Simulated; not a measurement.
# TiAlO3: a trial structure relaxed, part 3 of 3

Aim: relax a trial structure of TiAlO3 and see where it ends.

DFT PBE, scalar-relativistic, plane waves, PAW. The steps go on from the part before.

**4. Relaxation on the finer mesh**

The end of the coarse run is made exact in the group found at a tolerance of 0.06 Å and reduced to its primitive cell. The moments had died out, so spin is switched off.

Input file input.yaml:

```yaml
crystal:
  lattice:
    - [3.5336898706, 0.0, 0.0]
    - [-1.7668449353, 3.060265197, 0.0]
    - [0.0, 0.0, 7.358135826]
  atoms:
    - { symbol: Ti, position: [0.0, 0.0, 0.7521117426] }
    - { symbol: Al, position: [0.0, 0.0, 0.2296906375] }
    - { symbol: O, position: [0.3333333333, 0.6666666667, 0.6919273323] }
    - { symbol: O, position: [0.6666666667, 0.3333333333, 0.6919273323] }
    - { symbol: O, position: [0.0, 0.0, 0.9987415052] }
basis:
  ecutwfc: 420
kpoints:
  mp_grid: { grid: [12, 12, 6] }
hamiltonian:
  xc: pbe
scf:
  occupations: { method: gaussian, width: 0.1 }
output:
  forces: true
  stress: true
  eigenvalues: true
relax:
  adjacent_minimum: "off"
  f_tol: 0.01
  max_steps: 80
  cell: { stress_tol: 0.05 }
```

The run is started by

```
$ dft run input.yaml --threads 1 --pin off --max-ram 2560MiB --backend cpu --events-out ev --progress --plain --runs-dir out
```

What it wrote:

```text
Warning: RAYON_NUM_THREADS=1 ignored (pool sized by the plan → 1); use --threads N
Engine: dft, x86_64-unknown-linux-gnu
Pseudopotentials: kind: paw
Pseudopotential: Ti, paw, valence charge 12, recommended cutoff 420 eV (normal), Ti.paw
Pseudopotential: Al, paw, valence charge 3, recommended cutoff 420 eV (normal), Al.paw
Pseudopotential: O, paw, valence charge 6, recommended cutoff 420 eV (normal), O.paw
Functional definition: PBE
  parameter kappa = 0.804
  parameter beta = 0.06672455060314922
  exchange = pbe_x(kappa = kappa, mu = beta*pi^2/3)
  correlation = pbe_c(beta = beta)
Crystal: 5 atoms, lattice volume = 79.571 Å³
Basis set: ecut = 420 eV, 1543 PW (Γ), exchange–correlation on 48×48×100 points (8 copies of the dense FFT grid, shifted against one another)
Bands: 22, of which v1, the nominal top of the filled ones, is band 17 counted from 1 (16 counted from 0)
Symmetry: 12 space group operations
Space group: P6mm (ITA 183), of the structure as read, at distance tolerance 4.3e-5 Å
k-points: 76 of 864 (time reversal used)
Non-local potential: Ti, projectors of the file, l = 0: 3, l = 1: 2, l = 2: 3, l = 3: 1
Non-local potential: Al, projectors of the file, l = 0: 2, l = 1: 2, l = 2: 1
Non-local potential: O, projectors of the file, l = 0: 2, l = 1: 2, l = 2: 1
PAW form: soft (Blöchl's): semilocal exchange-correlation on the pseudo side does not see the compensation charge
PAW one-centre angular grid: Ti, 590 points (default); XC on 64 Gauss nodes
PAW one-centre angular grid: Al, 110 points (default); XC on 64 Gauss nodes
PAW one-centre angular grid: O, 110 points (default); XC on 64 Gauss nodes
Initial density: superposition of atomic densities (neutral atoms: chi_scale 0, normalization atom), corrected by the library's trained network
Initial wavefunctions: pseudopotential atomic-orbital guess
Functional: x = pbe(κ = 0.804, μ = 0.2195149727645171), c = pbe(β = 0.06672455060314922)
SCF iter   1: F=—  HF=-4739.474012 eV  |F-HF|=—  |Δ(HF+E_count)|=         —  Δρ=1.20e-2  dr2=1.61e-1  ethr=1.77e-3  ⟨swp⟩=5.3  Hψ=7865  notcnv=0
preconditioner: auto → Kerker (q_TF=auto, 2.356 Å⁻¹)  [metal: Δε(μ)=0.062 eV  Ē_g=9.428 eV  σ=0.100 eV  W_gap=0.34  n_scr=22 (ndim 8)  ℏωp=20.8 eV  f_vac=0.010  D(μ)=1.86/eV (n_scr^D=10)]
SCF iter   2: F=—  HF=-4739.458514 eV  |F-HF|=—  |Δ(HF+E_count)|=   1.55e-2  Δρ=5.26e-3  dr2=4.85e-2  ethr=4.87e-4  ⟨swp⟩=2.0  Hψ=2514  notcnv=0  defer=82
SCF iter   3: F=—  HF=-4739.453104 eV  |F-HF|=—  |Δ(HF+E_count)|=   5.41e-3  Δρ=1.12e-3  dr2=6.49e-3  ethr=1.47e-4  ⟨swp⟩=1.8  Hψ=1743  notcnv=0  defer=82
SCF iter   4: F=—  HF=-4739.452316 eV  |F-HF|=—  |Δ(HF+E_count)|=   7.88e-4  Δρ=5.05e-4  dr2=1.22e-3  ethr=1.97e-5  ⟨swp⟩=1.5  Hψ=1663  notcnv=0  defer=82
SCF iter   5: F=—  HF=-4739.452158 eV  |F-HF|=—  |Δ(HF+E_count)|=   1.59e-4  Δρ=2.98e-4  dr2=2.77e-4  ethr=3.71e-6  ⟨swp⟩=2.2  Hψ=2223  notcnv=0  defer=82
SCF iter   6: F=—  HF=-4739.452135 eV  |F-HF|=—  |Δ(HF+E_count)|=   2.27e-5  Δρ=1.05e-4  dr2=3.33e-5  ethr=8.39e-7  ⟨swp⟩=2.1  Hψ=2023  notcnv=0  defer=82
SCF iter   7: F=—  HF=-4739.451793 eV  |F-HF|=—  |Δ(HF+E_count)|=   3.42e-4  Δρ=5.03e-5  dr2=4.68e-6  ethr=1.01e-7  ⟨swp⟩=2.0  Hψ=2442  notcnv=0  defer=83
SCF iter   8: F=—  HF=-4739.451795 eV  |F-HF|=—  |Δ(HF+E_count)|=   1.53e-6  Δρ=1.63e-5  dr2=4.37e-7  ethr=1.42e-8  ⟨swp⟩=2.1  Hψ=1980  notcnv=0  defer=83
SCF iter   9: F=-4739.451795 eV  HF=-4739.451795 eV  |F-HF|=7.68e-9  |Δ(HF+E_count)|=   2.75e-7  Δρ=5.10e-6  dr2=5.06e-8  ethr=3.03e-10  ⟨swp⟩=8.1  Hψ=7009  notcnv=0
SCF 1 converged in 9 iterations: F = -4739.451795 eV  dr2 = 5.06e-8
relax step   1: F+E_penalty+E_count = -4739.45179497 eV  Δ(F+E_penalty+E_count) = +0.000e0 eV  max|allowed force component| = 7.236e-2 eV/Å  Δτ_max = 0.0000 Å  P = +0.179 GPa  Ω = 79.571 Å³  (9 SCF iters, dr2 threshold 1.00e-7 eV, accepted)
Crystal: 5 atoms, lattice volume = 79.449 Å³
Initial density: handed on by an earlier stage of this run
Initial wavefunctions: those handed on with the density
iter 1 solved again at ethr=5.96e-6 eV; its pass at ethr=3.10e-3 eV (dr2=1.97e-3 eV) is discarded
SCF iter   1: F=—  HF=-4739.453090 eV  |F-HF|=—  |Δ(HF+E_count)|=         —  Δρ=9.35e-4  dr2=1.95e-3  ethr=5.96e-6  ⟨swp⟩=2.3  Hψ=9800  notcnv=0
preconditioner: auto → LDOS  [metal: Δε(μ)=0.026 eV  Ē_g=9.554 eV  σ=0.100 eV  W_gap=0.14  n_scr=22 (ndim 8)  ℏωp=20.8 eV  f_vac=0.017  D(μ)=1.92/eV (n_scr^D=10)  β→1.0]
SCF iter   2: F=—  HF=-4739.452965 eV  |F-HF|=—  |Δ(HF+E_count)|=   1.25e-4  Δρ=6.58e-4  dr2=4.57e-4  ethr=5.92e-6  ⟨swp⟩=2.5  Hψ=2543  notcnv=0
SCF iter   3: F=—  HF=-4739.452893 eV  |F-HF|=—  |Δ(HF+E_count)|=   7.16e-5  Δρ=3.00e-4  dr2=9.10e-5  ethr=1.39e-6  ⟨swp⟩=2.1  Hψ=2713  notcnv=0
SCF iter   4: F=—  HF=-4739.452542 eV  |F-HF|=—  |Δ(HF+E_count)|=   3.51e-4  Δρ=7.48e-5  dr2=7.38e-6  ethr=2.76e-7  ⟨swp⟩=2.0  Hψ=2256  notcnv=0
SCF iter   5: F=—  HF=-4739.452541 eV  |F-HF|=—  |Δ(HF+E_count)|=   8.89e-7  Δρ=1.59e-5  dr2=4.32e-7  ethr=2.24e-8  ⟨swp⟩=2.2  Hψ=2088  notcnv=0
SCF iter   6: F=-4739.452541 eV  HF=-4739.452541 eV  |F-HF|=2.88e-8  |Δ(HF+E_count)|=   1.12e-7  Δρ=6.82e-6  dr2=2.87e-8  ethr=9.92e-10  ⟨swp⟩=4.4  Hψ=5595  notcnv=0
SCF 2 converged in 6 iterations: F = -4739.452541 eV  dr2 = 2.87e-8
relax step   2: F+E_penalty+E_count = -4739.45254123 eV  Δ(F+E_penalty+E_count) = -7.463e-4 eV  max|allowed force component| = 4.661e-2 eV/Å  Δτ_max = 0.0072 Å  P = +0.086 GPa  Ω = 79.449 Å³  energy of the carried Pulay correction = +3.345e-4 eV  (6 SCF iters, dr2 threshold 3.27e-7 eV, accepted)
Crystal: 5 atoms, lattice volume = 79.175 Å³
Basis set: ecut = 420 eV, 1519 PW (Γ), exchange–correlation on 48×48×100 points (8 copies of the dense FFT grid, shifted against one another)
iter 1 solved again at ethr=1.25e-5 eV; its pass at ethr=3.10e-3 eV (dr2=4.12e-3 eV) is discarded
SCF iter   1: F=—  HF=-4739.454216 eV  |F-HF|=—  |Δ(HF+E_count)|=         —  Δρ=1.34e-3  dr2=4.08e-3  ethr=1.25e-5  ⟨swp⟩=2.6  Hψ=9792  notcnv=0
preconditioner: auto → LDOS  [metal: Δε(μ)=0.040 eV  Ē_g=9.547 eV  σ=0.100 eV  W_gap=0.22  n_scr=22 (ndim 8)  ℏωp=20.9 eV  f_vac=0.013  D(μ)=1.90/eV (n_scr^D=10)  β→1.0]
SCF iter   2: F=—  HF=-4739.453942 eV  |F-HF|=—  |Δ(HF+E_count)|=   2.74e-4  Δρ=9.53e-4  dr2=9.15e-4  ethr=1.24e-5  ⟨swp⟩=2.4  Hψ=2444  notcnv=0
SCF iter   3: F=—  HF=-4739.453843 eV  |F-HF|=—  |Δ(HF+E_count)|=   9.84e-5  Δρ=6.25e-4  dr2=4.05e-4  ethr=2.77e-6  ⟨swp⟩=2.0  Hψ=2770  notcnv=0
SCF iter   4: F=—  HF=-4739.453782 eV  |F-HF|=—  |Δ(HF+E_count)|=   6.13e-5  Δρ=1.51e-4  dr2=3.60e-5  ethr=1.23e-6  ⟨swp⟩=2.1  Hψ=1898  notcnv=0
SCF iter   5: F=—  HF=-4739.453476 eV  |F-HF|=—  |Δ(HF+E_count)|=   3.06e-4  Δρ=3.43e-5  dr2=1.91e-6  ethr=1.09e-7  ⟨swp⟩=2.8  Hψ=2763  notcnv=0
SCF iter   6: F=-4739.453477 eV  HF=-4739.453477 eV  |F-HF|=8.56e-9  |Δ(HF+E_count)|=   6.94e-8  Δρ=1.01e-5  dr2=9.01e-8  ethr=4.11e-10  ⟨swp⟩=3.2  Hψ=6399  notcnv=0
SCF 3 converged in 6 iterations: F = -4739.453477 eV  dr2 = 9.01e-8
relax step   3: F+E_penalty+E_count = -4739.45347655 eV  Δ(F+E_penalty+E_count) = -9.353e-4 eV  max|allowed force component| = 8.723e-3 eV/Å  Δτ_max = 0.0130 Å  P = -0.003 GPa  Ω = 79.175 Å³  energy of the carried Pulay correction = +1.087e-3 eV  (6 SCF iters, dr2 threshold 1.36e-7 eV, accepted)
Initial wavefunctions: pseudopotential atomic-orbital guess (no wavefunctions were taken with the density)
iter 1 solved again at ethr=4.60e-8 eV; its pass at ethr=3.10e-3 eV (dr2=1.52e-5 eV) is discarded
SCF iter   1: F=—  HF=-4739.452587 eV  |F-HF|=—  |Δ(HF+E_count)|=         —  Δρ=5.84e-5  dr2=4.68e-7  ethr=4.60e-8  ⟨swp⟩=3.0  Hψ=11912  notcnv=0
preconditioner: auto → LDOS  [metal: Δε(μ)=0.010 eV  Ē_g=9.550 eV  σ=0.100 eV  W_gap=0.06  n_scr=22 (ndim 8)  ℏωp=20.9 eV  f_vac=0.013  D(μ)=1.92/eV (n_scr^D=10)  β→1.0]
SCF iter   2: F=—  HF=-4739.452291 eV  |F-HF|=—  |Δ(HF+E_count)|=   2.96e-4  Δρ=3.25e-5  dr2=7.35e-7  ethr=1.42e-9  ⟨swp⟩=2.2  Hψ=2958  notcnv=0
SCF iter   3: F=—  HF=-4739.452291 eV  |F-HF|=—  |Δ(HF+E_count)|=   6.16e-8  Δρ=1.65e-5  dr2=2.47e-7  ethr=1.42e-9  ⟨swp⟩=2.0  Hψ=2538  notcnv=0
SCF iter   4: F=—  HF=-4739.452291 eV  |F-HF|=—  |Δ(HF+E_count)|=   3.07e-8  Δρ=3.33e-6  dr2=1.04e-8  ethr=7.50e-10  ⟨swp⟩=2.1  Hψ=1964  notcnv=0
SCF iter   5: F=—  HF=-4739.452291 eV  |F-HF|=—  |Δ(HF+E_count)|=  3.17e-10  Δρ=1.96e-6  dr2=3.71e-9  ethr=3.15e-11  ⟨swp⟩=2.0  Hψ=2446  notcnv=0
SCF iter   6: F=—  HF=-4739.452291 eV  |F-HF|=—  |Δ(HF+E_count)|=  5.06e-10  Δρ=4.16e-7  dr2=1.53e-10  ethr=1.12e-11  ⟨swp⟩=2.0  Hψ=2292  notcnv=0
SCF iter   7: F=-4739.452291 eV  HF=-4739.452291 eV  |F-HF|=3.64e-12  |Δ(HF+E_count)|=  2.73e-11  Δρ=1.03e-7  dr2=1.22e-11  ethr=1.00e-12  ⟨swp⟩=4.0  Hψ=5364  notcnv=0
SCF 4 converged in 7 iterations: F = -4739.452291 eV  dr2 = 1.22e-11
relax step   4: F+E_penalty+E_count = -4739.45229132 eV  Δ(F+E_penalty+E_count) = +1.185e-3 eV  max|allowed force component| = 8.785e-3 eV/Å  Δτ_max = 0.0000 Å  P = -0.029 GPa  Ω = 79.175 Å³  stress off target by 4.21e-2 GPa  SCF on the basis re-selected at this cell (its energy is not comparable with the rows above)  (7 SCF iters)
basis re-selected at this cell: Δ(F+E_penalty+E_count) = +1.185e-3 eV, ΔP = -0.026 GPa vs the last step (what re-selecting the basis moved, of the pressure what is left beyond the Pulay correction that the steps carried, after the strain that the cell walked since its last selection, with what the two solves' SCF thresholds leave and, on support functions, any second-order correction that the steps lacked; it is no measure of the basis error at this ecutwfc). This SCF's stress stands 4.21e-2 GPa from its target on what of the cell is left free (relax.cell.stress_tol is 5.00e-2 GPa) and its largest allowed force component is 8.79e-3 eV/Å (relax.f_tol is 1.00e-2 eV/Å): within both
SCF converged after 7 iterations
Free energy (F): -4739.452291 eV
Harris-Foulkes:  -4739.452291 eV  (|F-HF|=3.64e-12)
Internal energy: -4739.442664 eV  (E = F + TS)
E sigma→0 (E₀):  -4739.447478 eV
Entropy (-TS):   -0.009627 eV (-1.925 meV/atom)
Fermi energy:    4.343699 eV
--- Per-component energies (eV) ---
  E_band       = -327.951779
  E_kinetic    = 813.457336
  E_local      = -4347.007009  (includes V_loc(G=0)·N_el)
  E_nonlocal   = 159.423416
  E_hartree    = 1876.146188
  E_xc         = -355.770387
  E_vxc        = -429.511151  (∫ρ·V_xc dr)
  E_paw        = -1985.563734  (= ΣΔE_a)
  E_vpaw       = -276.613922  (= ΣTr[D̂ρ^β])
  E_aug_tail   = 0.007276  (compensation charges beyond the density's cutoff)
  E_ewald      = -900.135750
  E_smearing   = -0.009627  (= −TS)
  E_closure    = 0.000000  (closes the sum)
  Σ components = -4739.452291   (vs F -4739.452291, Δ=0.00e0)
--- Forces (eV/Å), atoms counted from 1 ---
  atom   1  Ti     0.00000000    -0.00000000     0.00457083
  atom   2  Al    -0.00000000    -0.00000000     0.00418057
  atom   3  O     -0.00000000    -0.00000000    -0.00002567
  atom   4  O      0.00000000     0.00000000    -0.00002567
  atom   5  O      0.00000000     0.00000000    -0.00880662
  max |Σ_I F_I| component: 1.07e-4 eV/Å
--- Stress (GPa, compression-positive) ---
       -0.022034      -0.000000      -0.000000
       -0.000000      -0.022034      -0.000000
       -0.000000      -0.000000      -0.042150
  P = ⅓ Tr σ = -0.0287 GPa (-0.287 kbar)
--- Band table (eV; the first three rows and the last of 76) ---
  k-point 0: bands = ["-52.4012", "-28.9132", "-28.4849", "-28.4849", "-14.9294", "-13.3546", "-10.2874", "-1.5067", "-1.4509", "-1.4509", "0.0252", "1.5421", "1.9724", "1.9724", "3.8880", "3.8880", "4.3354", "7.8258", "7.8258", "8.3451", "9.1048", "9.4819"]
  k-point 1: bands = ["-52.4012", "-28.9132", "-28.4849", "-28.4849", "-14.9293", "-13.3547", "-10.2874", "-1.5365", "-1.4509", "-1.4509", "0.0597", "1.5705", "1.9719", "1.9719", "3.8888", "3.8888", "4.3350", "7.8275", "7.8275", "8.0284", "9.2175", "9.4816"]
  k-point 2: bands = ["-52.4012", "-28.9132", "-28.4849", "-28.4849", "-14.9289", "-13.3548", "-10.2874", "-1.5914", "-1.4508", "-1.4508", "0.1238", "1.6324", "1.9709", "1.9709", "3.8907", "3.8907", "4.3352", "7.5803", "7.8311", "7.8311", "9.3133", "9.4811"]
  k-point 75: bands = ["-52.3897", "-28.8954", "-28.5990", "-28.5990", "-13.2111", "-12.8009", "-12.8009", "-1.7481", "-0.7773", "0.6617", "0.6617", "1.9108", "1.9108", "2.8296", "2.8296", "4.8229", "5.8731", "5.8731", "6.0183", "7.5058", "7.5058", "7.6744"]
--- Relaxed structure (3 steps of the walk, 3 accepted, 1 SCFs on fresh bases) ---
  F+E_penalty+E_count = -4739.45229132 eV   max|allowed force component| = 8.785e-3 eV/Å   (the final SCF, on the basis selected at the relaxed cell)
  cell:  # Å, volume = 79.1748 Å³
    - [3.5387353425487498, 0.0, -3.3359773550896244e-33]
    - [-1.7693676712743749, 3.064634703917045, 1.6679886775448122e-33]
    - [-6.946442780838482e-33, 0.0, 7.300629852068588]
  atoms:
    - { symbol: Ti, position: [-2.9386140053748527e-34, -1.3635577128758596e-35, 0.7507769154528976] }
    - { symbol: Al, position: [6.175032212736521e-34, 6.503121399869486e-35, 0.23244466623762505] }
    - { symbol: O, position: [0.3333333333333333, 0.6666666666666667, 0.6909482107546258] }
    - { symbol: O, position: [0.6666666666666666, 0.33333333333333326, 0.6909482107546258] }
    - { symbol: O, position: [2.874927502941215e-34, -1.3635577128758596e-35, 0.9992805467002258] }
```

It took 45 s on 1 thread of Intel Xeon Platinum 8488C (Sapphire Rapids), shared host; peak memory 0.52 GiB.

Relaxation path:

| step | E - E(step 1) (eV/cell) | largest force component (eV/Å) | pressure (GPa) | volume (Å³) |
| --- | --- | --- | --- | --- |
| 1 | 0.0000 | 0.0724 | 0.18 | 79.57 |
| 2 | -0.0007 | 0.0466 | 0.09 | 79.45 |
| 3 | -0.0017 | 0.0087 | 0.00 | 79.17 |
| 4 | -0.0005 | 0.0088 | -0.03 | 79.17 |

Step 1 is the start. Step 4 repeats the geometry before it on a plane-wave basis chosen anew for that cell, so its energy need not be comparable with the rows above.

|  | before | after | change |
| --- | --- | --- | --- |
| a (Å) | 3.534 | 3.539 | +0.1 % |
| b (Å) | 3.534 | 3.539 | +0.1 % |
| c (Å) | 7.358 | 7.301 | -0.8 % |
| volume (Å³/atom) | 15.91 | 15.83 | -0.5 % |
| shortest distance (Å) | 1.699 | 1.702 | +0.2 % |
| space group (0.01 Å) | P6mm | P6mm | same |

The run keeps the 12 symmetry operations of the start, so it could not have lowered the symmetry.

**5. Summary of results**

The summary covers parts 1 to 3. Changes of volume or cell count from the first structure of part 1.

```
                                                              quantity                                                                       value
                                symmetry at the end (tolerance 0.05 Å)                                                  space group P6mm (No. 183)
                                                     conventional cell  a = 3.539 Å, b = 3.539 Å, c = 7.301 Å, α = 90.00°, β = 90.00°, γ = 120.00°
                                                                volume                                                               15.83 Å³/atom
energy over the elements (uncorrected; H, N, O, F and Cl as molecules)                                                               -1.47 eV/atom
                                                       gap on the mesh                                                                none (metal)
```

**Reading.** The space group P6mm (No. 183) is kept, and the volume per atom grows by 15.4 % from the first guess. A negative formation energy is needed for stability but isn't enough; other structures and compounds were not set against it here. No finished test with a distortion of lower symmetry is shown, so the end may be a saddle point. A spin-polarised run here lost its starting moments, which speaks against magnetism, though one start doesn't rule it out. Other magnetic orders were not searched.
